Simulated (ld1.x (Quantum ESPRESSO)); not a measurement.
# A TM potential for Br, from input to tests

Do these settings give a usable potential? It is generated, then checked for transferability, scattering, ghosts and hardness.

Method: ld1.x (Quantum ESPRESSO) 7.5, PBE, scalar-relativistic.

### 1 Settings

Typed settings, in words:

| Item | Value |
| --- | --- |
| element | bromine (Br, Z = 35) |
| type | norm-conserving Troullier–Martins (Kleinman–Bylander form) |
| frozen core | [Ar] |
| valence charge | 17 |
| reference configuration | 3d10 4s2 4p5 |
| partial waves | 4s (bound): rc 1.30 bohr; 4p (bound): rc 1.45 bohr; 3d (bound): rc 1.05 bohr |
| local potential | all-electron potential smoothed inside 0.95 bohr (lloc = -1) |
| core correction | not asked for |

The outer shells as boxes (Hund's rule for the drawing; the calculation is spin-unpolarised):

```
[Ar] core
3d [↑↓][↑↓][↑↓][↑↓][↑↓]
4s [↑↓]
4p [↑↓][↑↓][↑ ]
```

### 2 Generation

Input file Br.in:

```
 &input
   title='Br', zed=35., rel=1, dft='PBE', iswitch=3,
   config='[Ar] 3d10 4s2 4p5',
   nld=3, rlderiv=1.60, eminld=-7.0, emaxld=5.0, deld=0.02
 /
 &inputp
   pseudotype=2, tm=.true., lloc=-1, rcloc=0.95,
   nlcc=.false.,
   file_pseudopw='Br.UPF', file_wfcaegen='ae.wfc', file_wfcncgen='nc.wfc', file_beta='beta', file_chi='chi'
 /
3
4S  1  0   2.00   0.00  1.30  1.30  0.0
4P  2  1   5.00   0.00  1.45  1.45  0.0
3D  3  2  10.00   0.00  1.05  1.05  0.0
 &test
   configts(1)='3d10 4s2 4p5'
 /
```

On the command line:

```console
$ ld1.x < Br.in > Br.out
```

The output, Br.out (without the banner and most projector matrices):

```text
     Program LD1 v.7.5
     --------------------------- All-electron run ----------------------------

     Br
     scalar relativistic calculation

     atomic number is 35.00
     dft =PBE   lsd =0 sic =0 latt =0  beta=0.20 tr2=1.0E-14
     Exchange-correlation= PBE
                           (   1   4   3   4   0   0   0)
     mesh =1213 r(mesh) =  98.95369 a.u. xmin = -7.00 dx = 0.01250
     1 Ry =  13.60569312 eV, c = 137.03599908

     n l     nl                  e(Ry)          e(Ha)          e(eV)
     1 0     1S 1( 2.00)      -978.8645      -489.4322    -13318.1300
     2 0     2S 1( 2.00)      -127.3806       -63.6903     -1733.1013
     2 1     2P 1( 6.00)      -112.3470       -56.1735     -1528.5587
     3 0     3S 1( 2.00)       -17.4982        -8.7491      -238.0753
     3 1     3P 1( 6.00)       -12.7514        -6.3757      -173.4923
     3 2     3D 1(10.00)        -4.9037        -2.4519       -66.7184
     4 0     4S 1( 2.00)        -1.4798        -0.7399       -20.1342
     4 1     4P 1( 5.00)        -0.5777        -0.2888        -7.8596

     final scf error:  9.2E-15 reached in  38 iterations

     Etot =   -5212.829535 Ry,   -2606.414768 Ha,  -70924.158959 eV

     Ekin =    5325.613312 Ry,    2662.806656 Ha,   72458.660419 eV
     Encl =  -12569.667307 Ry,   -6284.833654 Ha, -171019.036043 eV
     Eh   =    2215.406330 Ry,    1107.703165 Ha,   30142.138670 eV
     Exc  =    -184.181870 Ry,     -92.090935 Ha,   -2505.922004 eV

     normalization and overlap integrals

     s(1S/1S) =  1.000000  <r> =   0.0427  <r2> =    0.0025  r(max) =   0.0279
     s(2S/2S) =  1.000000  <r> =   0.1895  <r2> =    0.0424  r(max) =   0.1584
     s(2P/2P) =  1.000000  <r> =   0.1654  <r2> =    0.0335  r(max) =   0.1280
     s(3S/3S) =  1.000000  <r> =   0.5514  <r2> =    0.3498  r(max) =   0.4817
     s(3P/3P) =  1.000000  <r> =   0.5641  <r2> =    0.3728  r(max) =   0.4817
     s(3D/3D) =  1.000000  <r> =   0.5904  <r2> =    0.4326  r(max) =   0.4305
     s(4S/4S) =  1.000000  <r> =   1.6749  <r2> =    3.2214  r(max) =   1.4115
     s(4P/4P) =  1.000000  <r> =   2.1055  <r2> =    5.2358  r(max) =   1.6606

     ------------------------ End of All-electron run ------------------------

     --------------------- Generating NC pseudopotential ---------------------

      Generating local potential from pseudized AE potential:
      Matching radius rcloc =   0.9500

      Local pseudo, rcloc= 0.946 Estimated cut-off energy=    27.47 Ry

      Wfc   4S  rcut= 1.310  Using Troullier-Martins method

      Wfc   4P  rcut= 1.447  Using Troullier-Martins method

      Wfc   3D  rcut= 1.046  Using Troullier-Martins method

     ------------------- End of pseudopotential generation -------------------

     [... the all-electron block is printed once more ...]


     Computing logarithmic derivative in   1.60950
     Computing logarithmic derivative in   1.60950
     Computing the partial wave expansion
     R is outside the sphere for l=    0 j= 0.00
     R is outside the sphere for l=    1 j= 0.00
     R is outside the sphere for l=    2 j= 0.00

     ---------------------- Testing the pseudopotential ----------------------

     Br
     scalar relativistic calculation

     atomic number is 35.00   valence charge is 17.00
     dft =PBE   lsd =0 sic =0 latt =0  beta=0.20 tr2=1.0E-14
     mesh =1213 r(mesh) =  98.95369 xmin = -7.00 dx = 0.01250

     n l     nl             e AE (Ry)        e PS (Ry)    De AE-PS (Ry)
     3 2     3D   1(10.00)       -4.90371       -4.90374        0.00002
     1 0     4S   1( 2.00)       -1.47984       -1.47985        0.00001
     2 1     4P   1( 5.00)       -0.57767       -0.57767       -0.00000

     eps = 9.3E-15  iter = 18

     Etot =   -5212.829535 Ry,   -2606.414768 Ha,  -70924.158959 eV
     Etotps =  -296.674486 Ry,    -148.337243 Ha,   -4036.462009 eV

     Ekin =     332.412161 Ry,     166.206080 Ha,    4522.697849 eV
     Encl =    -708.625356 Ry,    -354.312678 Ha,   -9641.339129 eV
     Ehrt =     250.891741 Ry,     125.445871 Ha,    3413.556037 eV
     Ecxc =     -30.455879 Ry,     -15.227940 Ha,    -414.373345 eV
     Epseu=    -140.897153 Ry,     -70.448576 Ha,   -1917.003421 eV

     ---------------------- End of pseudopotential test ----------------------
```

Wall time 1.9 s (1 thread of Neoverse-V1, shared host). This counts the later configuration tests of the new file too.

Partial waves on a coarse radial grid (AE all-electron, PS pseudo):

```
r (bohr)    4p AE   4p PS    4s AE   4s PS
   0.072   0.1878  0.0029   0.1070  0.0216
   0.145   0.1488  0.0116   0.2537  0.0444
   0.217  -0.0466  0.0258   0.0276  0.0686
   0.290  -0.2262  0.0458  -0.2428  0.0959
   0.362  -0.3213  0.0708  -0.3982  0.1265
   0.435  -0.3335  0.1013  -0.4227  0.1624
   0.507  -0.2831  0.1360  -0.3469  0.2036
   0.580  -0.1925  0.1756  -0.2087  0.2523
   0.652  -0.0827  0.2187  -0.0446  0.3079
   0.725   0.0355  0.2662   0.1270  0.3719
   0.798   0.1517  0.3169   0.2890  0.4430
   0.870   0.2590  0.3696   0.4314  0.5181
   0.942   0.3561  0.4240   0.5528  0.5947
   1.015   0.4425  0.4796   0.6534  0.6697
   1.088   0.5167  0.5342   0.7323  0.7368
   1.160   0.5781  0.5848   0.7904  0.7911
   1.232   0.6285  0.6304   0.8312  0.8312
   1.305   0.6693  0.6695   0.8568  0.8568
   1.378   0.7005  0.7005   0.8691  0.8691
   1.450   0.7228  0.7228   0.8699  0.8699
   1.522   0.7377  0.7377   0.8617  0.8617
   1.595   0.7461  0.7461   0.8456  0.8456
   1.668   0.7488  0.7488   0.8236  0.8236
   1.740   0.7466  0.7466   0.7973  0.7973
   1.812   0.7403  0.7403   0.7676  0.7676
   1.885   0.7304  0.7304   0.7351  0.7351
```

### 3 Testing the new file in other configurations

Input file Br.test.in:

```
 &input
   title='Br', zed=35., rel=1, dft='PBE', iswitch=2,
   config='[Ar] 3d10 4s2 4p5'
 /
 &test
   file_pseudo='Br.UPF', nconf=8,
   configts(1)='3d10 4s2 4p5',
   configts(2)='3d10 4s2 4p4',
   configts(3)='3d10 4s2 4p3',
   configts(4)='3d10 4s2 4p2',
   configts(5)='3d9 4s2 4p6',
   configts(6)='3d9 4s2 4p5',
   configts(7)='3d10 4s2 4p1',
   configts(8)='3d10 4s2 4p4.5'
 /
```

On the command line:

```console
$ ld1.x < Br.test.in > Br.test.out
```

Br.test.out, the pseudopotential blocks, each with the warnings that came before it:

```text
     ---------------------- Testing the pseudopotential ----------------------

     Br
     scalar relativistic calculation

     atomic number is 35.00   valence charge is 17.00
     dft =PBE   lsd =0 sic =0 latt =0  beta=0.20 tr2=1.0E-14
     mesh =1213 r(mesh) =  98.95369 xmin = -7.00 dx = 0.01250

     n l     nl             e AE (Ry)        e PS (Ry)    De AE-PS (Ry)
     3 2     3D   1(10.00)       -4.90371       -4.90374        0.00002
     1 0     4S   1( 2.00)       -1.47984       -1.47985        0.00001
     2 1     4P   1( 5.00)       -0.57767       -0.57767       -0.00000

     eps = 3.6E-15  iter = 18

     Etot =   -5212.829535 Ry,   -2606.414768 Ha,  -70924.158959 eV
     Etotps =  -296.674487 Ry,    -148.337243 Ha,   -4036.462022 eV

     Ekin =     332.412160 Ry,     166.206080 Ha,    4522.697835 eV
     Encl =    -708.625356 Ry,    -354.312678 Ha,   -9641.339137 eV
     Ehrt =     250.891742 Ry,     125.445871 Ha,    3413.556043 eV
     Ecxc =     -30.455879 Ry,     -15.227940 Ha,    -414.373346 eV
     Epseu=    -140.897152 Ry,     -70.448576 Ha,   -1917.003418 eV

     ---------------------- End of pseudopotential test ----------------------

     ---------------------- Testing the pseudopotential ----------------------

     Br
     [...]
     n l     nl             e AE (Ry)        e PS (Ry)    De AE-PS (Ry)
     3 2     3D   1(10.00)       -5.72681       -5.71659       -0.01022  !
     1 0     4S   1( 2.00)       -2.23398       -2.23245       -0.00153
     2 1     4P   1( 4.00)       -1.28406       -1.28319       -0.00087

     eps = 5.2E-15  iter = 30

     Etot =   -5211.906836 Ry,   -2605.953418 Ha,  -70911.604995 eV
     Etotps =  -295.752008 Ry,    -147.876004 Ha,   -4023.911060 eV
     dEtot_ae =       0.922699 Ry
     dEtot_ps =       0.922479 Ry,   Delta E=       0.000221 Ry

     [...]
     ---------------------- End of pseudopotential test ----------------------

     Warning: n=3, l=2 expected 0 nodes, found 1
     ---------------------- Testing the pseudopotential ----------------------

     Br
     [...]
     n l     nl             e AE (Ry)        e PS (Ry)    De AE-PS (Ry)
     3 2     3D   1(10.00)       -6.67274       -6.64768       -0.02506  !
     1 0     4S   1( 2.00)       -3.07502       -3.07100       -0.00402
     2 1     4P   1( 3.00)       -2.07453       -2.07233       -0.00220

     eps = 7.6E-15  iter = 34

     Etot =   -5210.233974 Ry,   -2605.116987 Ha,  -70888.844544 eV
     Etotps =  -294.080380 Ry,    -147.040190 Ha,   -4001.167408 eV
     dEtot_ae =       2.595562 Ry
     dEtot_ps =       2.594106 Ry,   Delta E=       0.001455 Ry

     [...]
     ---------------------- End of pseudopotential test ----------------------

     ---------------------- Testing the pseudopotential ----------------------

     Br
     [...]
     n l     nl             e AE (Ry)        e PS (Ry)    De AE-PS (Ry)
     3 2     3D   1(10.00)       -7.72172       -7.67931       -0.04242  !
     1 0     4S   1( 2.00)       -3.98388       -3.97683       -0.00706  !
     2 1     4P   1( 2.00)       -2.93163       -2.92836       -0.00327

     eps = 6.1E-15  iter = 25

     Etot =   -5207.736308 Ry,   -2603.868154 Ha,  -70854.862071 eV
     Etotps =  -291.585101 Ry,    -145.792551 Ha,   -3967.217406 eV
     dEtot_ae =       5.093227 Ry
     dEtot_ps =       5.089385 Ry,   Delta E=       0.003842 Ry

     [...]
     ---------------------- End of pseudopotential test ----------------------

     ---------------------- Testing the pseudopotential ----------------------

     Br
     [...]
     n l     nl             e AE (Ry)        e PS (Ry)    De AE-PS (Ry)
     3 2     3D   1( 9.00)       -5.81012       -5.82532        0.01520  !
     1 0     4S   1( 2.00)       -1.64405       -1.62582       -0.01823  !
     2 1     4P   1( 6.00)       -0.67360       -0.66335       -0.01025  !

     eps = 4.4E-15  iter = 35

     Etot =   -5208.102769 Ry,   -2604.051384 Ha,  -70859.848024 eV
     Etotps =  -291.926298 Ry,    -145.963149 Ha,   -3971.859620 eV
     dEtot_ae =       4.726767 Ry
     dEtot_ps =       4.748189 Ry,   Delta E=      -0.021422 Ry

     [...]
     ---------------------- End of pseudopotential test ----------------------

     ---------------------- Testing the pseudopotential ----------------------

     Br
     [...]
     n l     nl             e AE (Ry)        e PS (Ry)    De AE-PS (Ry)
     3 2     3D   1( 9.00)       -6.67139       -6.66330       -0.00809  !
     1 0     4S   1( 2.00)       -2.43448       -2.40758       -0.02690  !
     2 1     4P   1( 5.00)       -1.41941       -1.40326       -0.01616  !

     eps = 9.8E-15  iter = 30

     Etot =   -5207.064048 Ry,   -2603.532024 Ha,  -70845.715513 eV
     Etotps =  -290.900609 Ry,    -145.450304 Ha,   -3957.904409 eV
     dEtot_ae =       5.765487 Ry
     dEtot_ps =       5.773878 Ry,   Delta E=      -0.008391 Ry

     [...]
     ---------------------- End of pseudopotential test ----------------------

     ---------------------- Testing the pseudopotential ----------------------

     Br
     [...]
     n l     nl             e AE (Ry)        e PS (Ry)    De AE-PS (Ry)
     3 2     3D   1(10.00)       -8.86124       -8.80343       -0.05781  !
     1 0     4S   1( 2.00)       -4.94764       -4.93799       -0.00964  !
     2 1     4P   1( 1.00)       -3.84312       -3.84073       -0.00239

     eps = 1.9E-15  iter = 24

     Etot =   -5204.353576 Ry,   -2602.176788 Ha,  -70808.837653 eV
     Etotps =  -288.204908 Ry,    -144.102454 Ha,   -3921.227534 eV
     dEtot_ae =       8.475960 Ry
     dEtot_ps =       8.469579 Ry,   Delta E=       0.006381 Ry

     [...]
     ---------------------- End of pseudopotential test ----------------------

     ---------------------- Testing the pseudopotential ----------------------

     Br
     [...]
     n l     nl             e AE (Ry)        e PS (Ry)    De AE-PS (Ry)
     3 2     3D   1(10.00)       -5.29816       -5.29371       -0.00445
     1 0     4S   1( 2.00)       -1.84438       -1.84375       -0.00064
     2 1     4P   1( 4.50)       -0.91887       -0.91851       -0.00036

     eps = 1.8E-15  iter = 24

     Etot =   -5212.456550 Ry,   -2606.228275 Ha,  -70919.084238 eV
     Etotps =  -296.301516 Ry,    -148.150758 Ha,   -4031.387500 eV
     dEtot_ae =       0.372985 Ry
     dEtot_ps =       0.372970 Ry,   Delta E=       0.000015 Ry

     [...]
     ---------------------- End of pseudopotential test ----------------------
```

The tests as a table, with energies relative to 3d10 4s2 4p5. A star marks tests that logged a warning.

```csv
valence configuration,charge,ΔE all-electron (eV),error AE − PS (meV)
3d10 4s2 4p4,+1,12.554,+3.0
3d10 4s2 4p3 *,+2,35.314,+20
3d10 4s2 4p2,+3,69.297,+52
3d9 4s2 4p6,0,64.311,-291
3d9 4s2 4p5,+1,78.443,-114
3d10 4s2 4p1,+4,115.321,+87
3d10 4s2 4p4.5,+0.5,5.075,+0.2
```

### 4 Logarithmic derivatives

Taken from the files of the generation run. The phase is arctan(r·u′/u) with u = r·R, unwrapped, with energies in Ry. A pole is an energy at which the radial function vanishes at the test radius. The pseudo phase is shifted by a multiple of π to meet the all-electron one at the reference energy. Levels narrower than the energy grid can be missing from the poles. The last column is the largest difference on the grid between −1 and +1 Ry.

| channel | radius (bohr) | reference (Ry) | poles AE | poles PS | window around the reference with phases within 0.05 rad (Ry) | largest difference near zero (rad) |
| --- | --- | --- | --- | --- | --- | --- |
| s | 1.61 | -1.48 | 3.50 | 3.36 | the whole range | 0.002 |
| p | 1.61 | -0.58 | none | 2.81 | below 1.3 | 0.033 |
| d | 1.61 | -4.90 | -4.77 | -4.77 | below 1.3 | 0.028 |

Phases (rad) along the scan:

```
E (Ry)    p AE    p PS    s AE    s PS
 -7.00   1.299   1.292   1.256   1.259
 -6.48   1.284   1.277   1.234   1.236
 -5.96   1.268   1.260   1.206   1.208
 -5.44   1.247   1.240   1.171   1.173
 -4.92   1.223   1.215   1.127   1.127
 -4.40   1.194   1.186   1.066   1.067
 -3.88   1.157   1.149   0.982   0.982
 -3.36   1.110   1.101   0.855   0.854
 -2.84   1.047   1.038   0.652   0.651
 -2.32   0.958   0.950   0.318   0.317
 -1.80   0.827   0.820  -0.166  -0.166
 -1.28   0.622   0.618  -0.641  -0.641
 -0.76   0.297   0.296  -0.963  -0.963
 -0.24  -0.157  -0.160  -1.158  -1.159
  0.28  -0.604  -0.620  -1.282  -1.283
  0.80  -0.919  -0.953  -1.366  -1.368
  1.32  -1.117  -1.169  -1.426  -1.429
  1.84  -1.246  -1.320  -1.473  -1.476
  2.36  -1.333  -1.446  -1.510  -1.514
  2.88  -1.397  -1.598  -1.540  -1.545
  3.40  -1.445  -2.026  -1.566  -1.573
  3.92  -1.484  -4.011  -1.589  -1.597
  4.44  -1.516  -4.409  -1.611  -1.620
  4.96  -1.543  -4.521  -1.630  -1.642
```

### 5 Plane-wave convergence, by spherical Bessel functions

This step uses the generator's waves and projectors in a separate script. Basis: spherical Bessel functions vanishing at 20 bohr, q² up to the cutoff; potential fixed at the reference.

All-electron valence levels (Ry): 4s -1.4798, 4p -0.5777, 3d -4.9037. The lowest levels of each channel (Ry) by cutoff; the last column sums, over occupied levels, occupation times the distance from the level at 400 Ry. A positive value at high cutoff is not a bound level.

```
cutoff (Ry)     s #1     s #2     p #1     d #1    f #1  Σ f·Δε (mRy)
          8  -1.4031  -0.0375  -0.5651   0.0696  0.1178       49945.4
         15  -1.4458  -0.0377  -0.5702   0.0668  0.1178       49806.6
         25  -2.2383  -1.4297  -0.5762   0.0307  0.1178       49448.2
         40  -6.9182  -1.4734  -0.5771  -0.2407  0.1178       46642.2
         55  -8.5980  -1.4790  -0.5775  -0.6737  0.1178       42299.2
         90  -9.2718  -1.4796  -0.5776  -2.3372  0.1178       25662.2
        120  -9.3135  -1.4798  -0.5777  -3.7500  0.1178       11534.1
        180  -9.3237  -1.4798  -0.5777  -4.8204  0.1178         829.5
        260  -9.3238  -1.4798  -0.5777  -4.9025  0.1178           8.5
        400  -9.3238  -1.4798  -0.5777  -4.9033  0.1178           0.0
```

The sum stays within 10 mRy from 260 Ry and within 1 mRy only somewhere over 300 Ry. The sum leaves out empty levels, which can need more. Ghost test: ghost state, bound below the all-electron valence or empty levels of the same l: s at -126.9 eV.

### 6 Summary of results

| quantity | value |
| --- | --- |
| cutoffs for 10 and 1 mRy, occupied levels | 260 Ry and over 300 Ry |
| bound ghosts | s at -126.86 eV |
| largest test error (AE − PS) | -291 meV, for 3d9 4s2 4p6 |
| largest phase difference near zero energy, channels read | 0.033 rad |

What this shows: It has a bound ghost (s), a state that the atom doesn't have, and that rules the file out. The worst unpolarised test, 3d9 4s2 4p6, is off by 291 meV on 64.3 eV; by total energies transferability rates as poor. That test lies far up in energy; among those under 40 eV, nearer to bonding, the largest error is 20 meV. The potential is very hard: the looser tolerance needs 260 Ry. The tighter tolerance needs over 300 Ry, and converged work needs a cutoff nearer that. The slowest occupied level is 3d: taken alone it needs 260 Ry to come within 1 mRy, against 55 Ry for 4s. Of the channels read, p scatters worst near zero energy, by up to 0.03 rad. These are tests on the free atom; a crystal test is still owed.
